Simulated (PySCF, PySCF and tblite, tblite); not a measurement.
**Cl₂F₃HSSi₂: conformers and averaged spectra**

Which conformers does Cl₂F₃HSSi₂ (`F[Si@H](Cl)S[Si](F)(F)Cl`) populate, and what do their averaged NMR parameters look like?

Computed with tblite 0.8.0 (tight binding) and PySCF 2.14.0 (DFT, with response routines of our own); each step states its level. Atoms count from 0 throughout.

### 1 The molecule as given

9 atoms, charge 0, multiplicity 1; geometry from: MMFF94s geometry.

Bonds of the start (Å): F0–Si1 1.59, S3–Si4 2.12, Si1–Cl2 2.06, Si1–H8 1.48, Si1–S3 2.12, Si4–Cl7 2.05, Si4–F5 1.61, Si4–F6 1.59.

### 2 GFN2-xTB relaxation, conformer 1

Job settings and geometry (Å):

```
{"job": {"xc": "GFN2-xTB", "basis": "xTB", "kind": "relax"}, "charge": 0, "multiplicity": 1}
F     -2.671100     1.139400    -0.629100
Si    -1.498400     0.238800    -0.055700
Cl    -2.127300    -0.616100     1.705900
S      0.153300     1.512500     0.345900
Si     1.481000    -0.091800    -0.029000
F      1.358200    -0.510100    -1.578600
F      1.131400    -1.341500     0.886300
Cl     3.401500     0.523400     0.350700
H     -1.215100    -0.848700    -1.021600
```

Run with:

```bash
$ OMP_NUM_THREADS=1 python ens_run.py task.json out
```

The driver reads the study from task.json and runs its stages one after another.

Standard output:

```text
step      E/eV     max force
  0    -838.48283    2.113
  1    -838.61009    1.208
  2    -838.68536    0.786
  3    -838.70317    0.460
  4    -838.73412    0.560
  5    -838.75139    0.594
  6    -838.76824    0.378
  7    -838.77545    0.203
  8    -838.77911    0.133
  9    -838.78125    0.158
 10    -838.78403    0.242
 11    -838.78841    0.323
 12    -838.79437    0.362
 13    -838.80042    0.336
 14    -838.80494    0.253
 15    -838.80738    0.135
 16    -838.80847    0.096
 17    -838.80941    0.108
 18    -838.81058    0.129
 19    -838.81198    0.164
 20    -838.81353    0.140
 21    -838.81482    0.113
 22    -838.81558    0.087
 23    -838.81608    0.068
 24    -838.81669    0.087
 25    -838.81756    0.099
 26    -838.81857    0.109
 27    -838.81930    0.071
 28    -838.81960    0.040
 29    -838.81960    0.040
 30    -838.81968    0.032
 31    -838.82000    0.047
 32    -838.82011    0.040
 33    -838.82027    0.028
 34    -838.82032    0.020
 35    -838.82038    0.032
 36    -838.82047    0.041
 37    -838.82063    0.047
 38    -838.82087    0.055
 39    -838.82113    0.050
 40    -838.82133    0.043
 41    -838.82152    0.044
 42    -838.82182    0.060
 43    -838.82243    0.084
 44    -838.82368    0.121
 45    -838.82501    0.156
 46    -838.82580    0.107
 47    -838.82654    0.049
 48    -838.82670    0.044
 49    -838.82689    0.048
 50    -838.82718    0.059
 51    -838.82763    0.065
 52    -838.82801    0.069
 53    -838.82828    0.063
 54    -838.82847    0.045
 55    -838.82865    0.050
 56    -838.82879    0.046
 57    -838.82889    0.034
 58    -838.82899    0.041
 59    -838.82914    0.043
 60    -838.82936    0.059
 61    -838.82953    0.056
 62    -838.82965    0.033
 63    -838.82973    0.027
 64    -838.82983    0.034
 65    -838.82999    0.051
 66    -838.83020    0.068
 67    -838.83042    0.060
 68    -838.83057    0.037
 69    -838.83066    0.029
 70    -838.83072    0.025
 71    -838.83079    0.027
 72    -838.83088    0.030
 73    -838.83098    0.029
 74    -838.83107    0.026
 75    -838.83115    0.020
 76    -838.83119    0.020
 77    -838.83122    0.017
 78    -838.83126    0.018
 79    -838.83134    0.018
 80    -838.83141    0.023
 81    -838.83148    0.019
 82    -838.83150    0.010
 83    -838.83151    0.011
 84    -838.83153    0.013
 85    -838.83157    0.020
 86    -838.83166    0.035
 87    -838.83183    0.053
 88    -838.83205    0.058
 89    -838.83222    0.042
 90    -838.83232    0.030
 91    -838.83240    0.027
 92    -838.83253    0.039
 93    -838.83275    0.043
 94    -838.83302    0.056
 95    -838.83321    0.025
 96    -838.83329    0.023
 97    -838.83333    0.011
 98    -838.83335    0.010
 99    -838.83337    0.009
100    -838.83337    0.009
101    -838.83338    0.007
102    -838.83340    0.008
103    -838.83341    0.007
104    -838.83341    0.006
105    -838.83342    0.005
106    -838.83342    0.005
107    -838.83342    0.004
108    -838.83342    0.004
109    -838.83343    0.004
```

It took 1.1 s on 1 thread of Intel Xeon Platinum 8488C, shared host.

The energy fell by 0.351 eV, and the atoms moved 0.40 Å (root mean square).

**GFN2-xTB relaxation, conformer 2**

Job settings and geometry (Å):

```
{"job": {"xc": "GFN2-xTB", "basis": "xTB", "kind": "relax"}, "charge": 0, "multiplicity": 1}
F      1.049400     1.505500     0.771600
Si     1.431200     0.035400     0.296800
Cl     3.448200    -0.020400    -0.108100
S      0.371100    -0.472400    -1.455800
Si    -1.474200    -0.174900    -0.449000
F     -1.418400    -0.694600     1.052500
F     -2.589000    -1.020100    -1.235700
Cl    -2.008000     1.801100    -0.508200
H      1.203300    -0.953600     1.391400
```

Standard output:

```text
step      E/eV     max force
  0    -838.49879    2.350
  1    -838.63363    1.267
  2    -838.70613    0.586
  3    -838.71976    0.441
  4    -838.75692    0.455
  5    -838.76877    0.375
  6    -838.78962    0.331
  7    -838.79378    0.189
  8    -838.79677    0.119
  9    -838.79812    0.132
 10    -838.80079    0.212
 11    -838.80426    0.274
 12    -838.80838    0.290
 13    -838.81159    0.233
 14    -838.81369    0.127
 15    -838.81503    0.165
 16    -838.81658    0.190
 17    -838.81866    0.175
 18    -838.82102    0.198
 19    -838.82321    0.146
 20    -838.82464    0.082
 21    -838.82519    0.056
 22    -838.82542    0.045
 23    -838.82564    0.046
 24    -838.82594    0.051
 25    -838.82631    0.058
 26    -838.82660    0.041
 27    -838.82672    0.026
 28    -838.82672    0.026
 29    -838.82675    0.023
 30    -838.82690    0.030
 31    -838.82693    0.022
 32    -838.82697    0.012
 33    -838.82698    0.010
 34    -838.82700    0.019
 35    -838.82703    0.023
 36    -838.82707    0.027
 37    -838.82711    0.022
 38    -838.82713    0.013
 39    -838.82714    0.011
 40    -838.82715    0.013
 41    -838.82716    0.018
 42    -838.82719    0.020
 43    -838.82721    0.018
 44    -838.82724    0.013
 45    -838.82726    0.012
 46    -838.82727    0.011
 47    -838.82729    0.014
 48    -838.82732    0.020
 49    -838.82737    0.027
 50    -838.82747    0.036
 51    -838.82756    0.030
 52    -838.82762    0.016
 53    -838.82764    0.017
 54    -838.82766    0.017
 55    -838.82769    0.017
 56    -838.82772    0.016
 57    -838.82774    0.010
 58    -838.82774    0.005
 59    -838.82775    0.004
 60    -838.82775    0.004
```

Wall time 0.61 s (1 thread of Intel Xeon Platinum 8488C, shared host).

Gain 0.329 eV; displacement 0.19 Å root mean square.

**GFN2-xTB relaxation, conformer 3**

Job settings and geometry (Å):

```
{"job": {"xc": "GFN2-xTB", "basis": "xTB", "kind": "relax"}, "charge": 0, "multiplicity": 1}
F      2.620100     1.164300     0.633400
Si     1.463500     0.170400     0.115100
Cl     2.356600    -1.292100    -1.011400
S      0.123900     1.277800    -1.089800
Si    -1.524500     0.101400    -0.453400
F     -2.868000     0.828600    -0.959600
F     -1.562900     0.013300     1.132000
Cl    -1.461700    -1.766600    -1.267900
H      0.866600    -0.491100     1.306500
```

Standard output:

```text
step      E/eV     max force
  0    -838.51128    1.769
  1    -838.60928    0.992
  2    -838.66535    0.574
  3    -838.67669    0.433
  4    -838.70477    0.388
  5    -838.71554    0.374
  6    -838.73178    0.273
  7    -838.73650    0.176
  8    -838.74026    0.172
  9    -838.74298    0.231
 10    -838.74763    0.313
 11    -838.75432    0.378
 12    -838.76307    0.402
 13    -838.77164    0.360
 14    -838.77761    0.226
 15    -838.77975    0.109
 16    -838.78085    0.100
 17    -838.78227    0.117
 18    -838.78374    0.158
 19    -838.78561    0.162
 20    -838.78738    0.110
 21    -838.78852    0.076
 22    -838.78895    0.046
 23    -838.78916    0.046
 24    -838.78945    0.059
 25    -838.78991    0.076
 26    -838.79052    0.082
 27    -838.79103    0.067
 28    -838.79130    0.035
 29    -838.79130    0.035
 30    -838.79138    0.032
 31    -838.79187    0.055
 32    -838.79199    0.051
 33    -838.79217    0.030
 34    -838.79226    0.030
 35    -838.79246    0.059
 36    -838.79277    0.092
 37    -838.79336    0.119
 38    -838.79415    0.114
 39    -838.79503    0.084
 40    -838.79579    0.077
 41    -838.79633    0.088
 42    -838.79696    0.113
 43    -838.79805    0.126
 44    -838.79971    0.157
 45    -838.80138    0.168
 46    -838.80276    0.136
 47    -838.80390    0.082
 48    -838.80434    0.072
 49    -838.80467    0.056
 50    -838.80529    0.056
 51    -838.80581    0.078
 52    -838.80633    0.078
 53    -838.80687    0.071
 54    -838.80746    0.058
 55    -838.80792    0.059
 56    -838.80815    0.044
 57    -838.80831    0.044
 58    -838.80855    0.058
 59    -838.80893    0.070
 60    -838.80952    0.097
 61    -838.81020    0.095
 62    -838.81073    0.077
 63    -838.81103    0.061
 64    -838.81130    0.046
 65    -838.81157    0.037
 66    -838.81192    0.047
 67    -838.81241    0.055
 68    -838.81306    0.062
 69    -838.81361    0.065
 70    -838.81402    0.048
 71    -838.81422    0.026
 72    -838.81431    0.026
 73    -838.81440    0.029
 74    -838.81453    0.034
 75    -838.81472    0.049
 76    -838.81494    0.034
 77    -838.81513    0.029
 78    -838.81522    0.023
 79    -838.81525    0.021
 80    -838.81530    0.022
 81    -838.81540    0.020
 82    -838.81558    0.024
 83    -838.81578    0.025
 84    -838.81592    0.024
 85    -838.81602    0.024
 86    -838.81608    0.022
 87    -838.81617    0.021
 88    -838.81634    0.025
 89    -838.81663    0.030
 90    -838.81697    0.031
 91    -838.81717    0.057
 92    -838.81744    0.031
 93    -838.81762    0.026
 94    -838.81774    0.033
 95    -838.81787    0.037
 96    -838.81817    0.045
 97    -838.81849    0.048
 98    -838.81885    0.048
 99    -838.81912    0.041
100    -838.81920    0.025
101    -838.81925    0.023
102    -838.81931    0.023
103    -838.81937    0.017
104    -838.81943    0.016
105    -838.81946    0.014
106    -838.81949    0.013
107    -838.81950    0.015
108    -838.81951    0.010
109    -838.81952    0.008
110    -838.81953    0.007
111    -838.81953    0.009
112    -838.81954    0.008
113    -838.81954    0.006
114    -838.81955    0.005
115    -838.81955    0.005
116    -838.81956    0.004
```

Run time: 1.4 s. Hardware: 1 thread of Intel Xeon Platinum 8488C, shared host.

Relaxing gained 0.308 eV and moved the atoms by 0.57 Å on average (rms).

### 3 GFN2-xTB relaxation, conformer 4

Job settings and geometry (Å):

```
{"job": {"xc": "GFN2-xTB", "basis": "xTB", "kind": "relax"}, "charge": 0, "multiplicity": 1}
F     -1.674600     0.285000     1.201000
Si    -1.458900     0.089000    -0.377300
Cl    -3.207100    -0.532700    -1.207800
S     -0.005300    -1.415700    -0.698300
Si     1.470400    -0.138400     0.115000
F      1.157900     0.199300     1.636000
F      1.526500     1.219300    -0.749300
Cl     3.296000    -1.061500    -0.013300
H     -1.091300     1.361800    -1.019000
```

Standard output:

```text
step      E/eV     max force
  0    -838.51087    1.996
  1    -838.62455    1.154
  2    -838.69086    0.725
  3    -838.70714    0.464
  4    -838.74263    0.558
  5    -838.76031    0.539
  6    -838.77589    0.390
  7    -838.78188    0.207
  8    -838.78500    0.129
  9    -838.78668    0.141
 10    -838.78908    0.228
 11    -838.79269    0.299
 12    -838.79696    0.306
 13    -838.80024    0.241
 14    -838.80217    0.152
 15    -838.80350    0.109
 16    -838.80483    0.147
 17    -838.80645    0.157
 18    -838.80821    0.159
 19    -838.80970    0.128
 20    -838.81075    0.092
 21    -838.81144    0.076
 22    -838.81193    0.071
 23    -838.81249    0.093
 24    -838.81320    0.082
 25    -838.81394    0.081
 26    -838.81444    0.054
 27    -838.81467    0.039
 28    -838.81467    0.039
 29    -838.81474    0.029
 30    -838.81506    0.040
 31    -838.81515    0.037
 32    -838.81528    0.026
 33    -838.81531    0.015
 34    -838.81534    0.021
 35    -838.81537    0.020
 36    -838.81542    0.026
 37    -838.81546    0.021
 38    -838.81549    0.011
 39    -838.81550    0.009
 40    -838.81551    0.012
 41    -838.81552    0.015
 42    -838.81554    0.013
 43    -838.81556    0.015
 44    -838.81558    0.013
 45    -838.81559    0.008
 46    -838.81559    0.008
 47    -838.81560    0.010
 48    -838.81562    0.017
 49    -838.81564    0.021
 50    -838.81567    0.022
 51    -838.81571    0.021
 52    -838.81574    0.019
 53    -838.81576    0.021
 54    -838.81579    0.019
 55    -838.81582    0.019
 56    -838.81587    0.024
 57    -838.81591    0.020
 58    -838.81594    0.015
 59    -838.81595    0.008
 60    -838.81595    0.007
 61    -838.81596    0.007
 62    -838.81596    0.008
 63    -838.81597    0.009
 64    -838.81597    0.005
 65    -838.81598    0.004
 66    -838.81598    0.004
 67    -838.81598    0.007
 68    -838.81599    0.011
 69    -838.81599    0.014
 70    -838.81601    0.011
 71    -838.81601    0.005
 72    -838.81601    0.004
```

It took 0.79 s on 1 thread of Intel Xeon Platinum 8488C, shared host.

Gain 0.305 eV; displacement 0.18 Å root mean square.

**GFN2-xTB relaxation, conformer 5**

Job settings and geometry (Å):

```
{"job": {"xc": "GFN2-xTB", "basis": "xTB", "kind": "relax"}, "charge": 0, "multiplicity": 1}
F     -1.127400    -0.986300     1.135800
Si    -1.388200    -0.555200    -0.392800
Cl    -0.812900    -2.056600    -1.655400
S     -0.397800     1.252000    -0.871700
Si     1.312000     0.723900     0.278000
F      2.539000     1.588700    -0.289900
F      1.678700    -0.819500     0.116200
Cl     1.042700     1.220700     2.241100
H     -2.832600    -0.361700    -0.586400
```

Standard output:

```text
step      E/eV     max force
  0    -838.53204    1.890
  1    -838.62676    1.046
  2    -838.68800    0.501
  3    -838.70103    0.386
  4    -838.74326    0.463
  5    -838.75600    0.432
  6    -838.77514    0.299
  7    -838.77880    0.161
  8    -838.78107    0.120
  9    -838.78245    0.135
 10    -838.78499    0.202
 11    -838.78820    0.253
 12    -838.79188    0.263
 13    -838.79471    0.214
 14    -838.79660    0.121
 15    -838.79807    0.171
 16    -838.79999    0.205
 17    -838.80252    0.186
 18    -838.80513    0.199
 19    -838.80704    0.128
 20    -838.80806    0.066
 21    -838.80844    0.041
 22    -838.80862    0.036
 23    -838.80862    0.036
 24    -838.80870    0.035
 25    -838.80904    0.051
 26    -838.80915    0.057
 27    -838.80938    0.042
 28    -838.80947    0.030
 29    -838.80953    0.025
 30    -838.80958    0.024
 31    -838.80964    0.031
 32    -838.80972    0.027
 33    -838.80979    0.026
 34    -838.80984    0.020
 35    -838.80987    0.016
 36    -838.80989    0.019
 37    -838.80994    0.023
 38    -838.81002    0.032
 39    -838.81013    0.036
 40    -838.81025    0.034
 41    -838.81035    0.033
 42    -838.81043    0.029
 43    -838.81053    0.037
 44    -838.81067    0.053
 45    -838.81090    0.060
 46    -838.81122    0.078
 47    -838.81161    0.080
 48    -838.81193    0.048
 49    -838.81209    0.027
 50    -838.81216    0.027
 51    -838.81228    0.035
 52    -838.81252    0.059
 53    -838.81290    0.071
 54    -838.81327    0.056
 55    -838.81347    0.032
 56    -838.81356    0.034
 57    -838.81363    0.040
 58    -838.81370    0.032
 59    -838.81398    0.023
 60    -838.81408    0.024
 61    -838.81423    0.034
 62    -838.81434    0.037
 63    -838.81451    0.031
 64    -838.81466    0.022
 65    -838.81476    0.019
 66    -838.81485    0.028
 67    -838.81488    0.030
 68    -838.81502    0.032
 69    -838.81513    0.033
 70    -838.81530    0.024
 71    -838.81537    0.017
 72    -838.81541    0.013
 73    -838.81542    0.015
 74    -838.81545    0.018
 75    -838.81548    0.019
 76    -838.81553    0.017
 77    -838.81557    0.015
 78    -838.81559    0.008
 79    -838.81560    0.006
 80    -838.81560    0.005
 81    -838.81561    0.007
 82    -838.81562    0.009
 83    -838.81563    0.006
 84    -838.81563    0.002
```

Wall time 0.84 s (1 thread of Intel Xeon Platinum 8488C, shared host).

Gain 0.284 eV; displacement 0.33 Å root mean square.

**GFN2-xTB relaxation, conformer 6**

Job settings and geometry (Å):

```
{"job": {"xc": "GFN2-xTB", "basis": "xTB", "kind": "relax"}, "charge": 0, "multiplicity": 1}
F      0.625200    -0.096700    -1.837700
Si     1.425000    -0.350000    -0.497500
Cl     1.450400    -2.346900    -0.016400
S      0.695100     0.797300     1.120700
Si    -1.303400     0.497300     0.509400
F     -1.611100    -1.051400     0.255100
F     -1.580900     1.342900    -0.832800
Cl    -2.536900     1.190800     1.983700
H      2.850200     0.022900    -0.709700
```

Standard output:

```text
step      E/eV     max force
  0    -838.44522    2.636
  1    -838.59531    1.222
  2    -838.66758    0.578
  3    -838.68551    0.460
  4    -838.73410    0.591
  5    -838.74934    0.478
  6    -838.76922    0.333
  7    -838.77311    0.201
  8    -838.77615    0.159
  9    -838.77771    0.139
 10    -838.78018    0.206
 11    -838.78284    0.237
 12    -838.78539    0.208
 13    -838.78698    0.142
 14    -838.78798    0.091
 15    -838.78889    0.140
 16    -838.79017    0.177
 17    -838.79191    0.168
 18    -838.79379    0.174
 19    -838.79522    0.109
 20    -838.79612    0.070
 21    -838.79664    0.065
 22    -838.79704    0.078
 23    -838.79752    0.076
 24    -838.79801    0.068
 25    -838.79840    0.048
 26    -838.79859    0.030
 27    -838.79859    0.030
 28    -838.79864    0.024
 29    -838.79881    0.034
 30    -838.79889    0.037
 31    -838.79908    0.038
 32    -838.79916    0.022
 33    -838.79921    0.019
 34    -838.79924    0.022
 35    -838.79930    0.029
 36    -838.79937    0.035
 37    -838.79942    0.025
 38    -838.79944    0.010
 39    -838.79946    0.010
 40    -838.79947    0.014
 41    -838.79950    0.022
 42    -838.79953    0.024
 43    -838.79957    0.017
 44    -838.79960    0.020
 45    -838.79963    0.019
 46    -838.79966    0.022
 47    -838.79970    0.030
 48    -838.79975    0.033
 49    -838.79985    0.046
 50    -838.80001    0.058
 51    -838.80020    0.049
 52    -838.80033    0.031
 53    -838.80042    0.029
 54    -838.80052    0.040
 55    -838.80064    0.049
 56    -838.80080    0.044
 57    -838.80093    0.027
 58    -838.80100    0.016
 59    -838.80103    0.014
 60    -838.80105    0.016
 61    -838.80109    0.017
 62    -838.80115    0.020
 63    -838.80124    0.020
 64    -838.80134    0.024
 65    -838.80143    0.022
 66    -838.80150    0.022
 67    -838.80153    0.018
 68    -838.80156    0.018
 69    -838.80165    0.022
 70    -838.80172    0.030
 71    -838.80182    0.033
 72    -838.80190    0.021
 73    -838.80194    0.017
 74    -838.80196    0.016
 75    -838.80199    0.022
 76    -838.80204    0.030
 77    -838.80210    0.029
 78    -838.80215    0.016
 79    -838.80217    0.009
 80    -838.80218    0.009
 81    -838.80218    0.008
 82    -838.80220    0.010
 83    -838.80222    0.014
 84    -838.80228    0.019
 85    -838.80237    0.024
 86    -838.80246    0.023
 87    -838.80252    0.031
 88    -838.80258    0.023
 89    -838.80264    0.023
 90    -838.80270    0.021
 91    -838.80276    0.020
 92    -838.80291    0.025
 93    -838.80302    0.034
 94    -838.80317    0.036
 95    -838.80331    0.026
 96    -838.80341    0.020
 97    -838.80342    0.044
 98    -838.80353    0.020
 99    -838.80358    0.018
100    -838.80345    0.069
101    -838.80365    0.018
102    -838.80368    0.013
103    -838.80364    0.044
104    -838.80373    0.009
105    -838.80374    0.007
106    -838.80376    0.007
107    -838.80377    0.003
```

Wall time 1.1 s (1 thread of Intel Xeon Platinum 8488C, shared host).

The energy fell by 0.359 eV, and the atoms moved 0.39 Å (root mean square).

(Continued in part 2 of 4.)
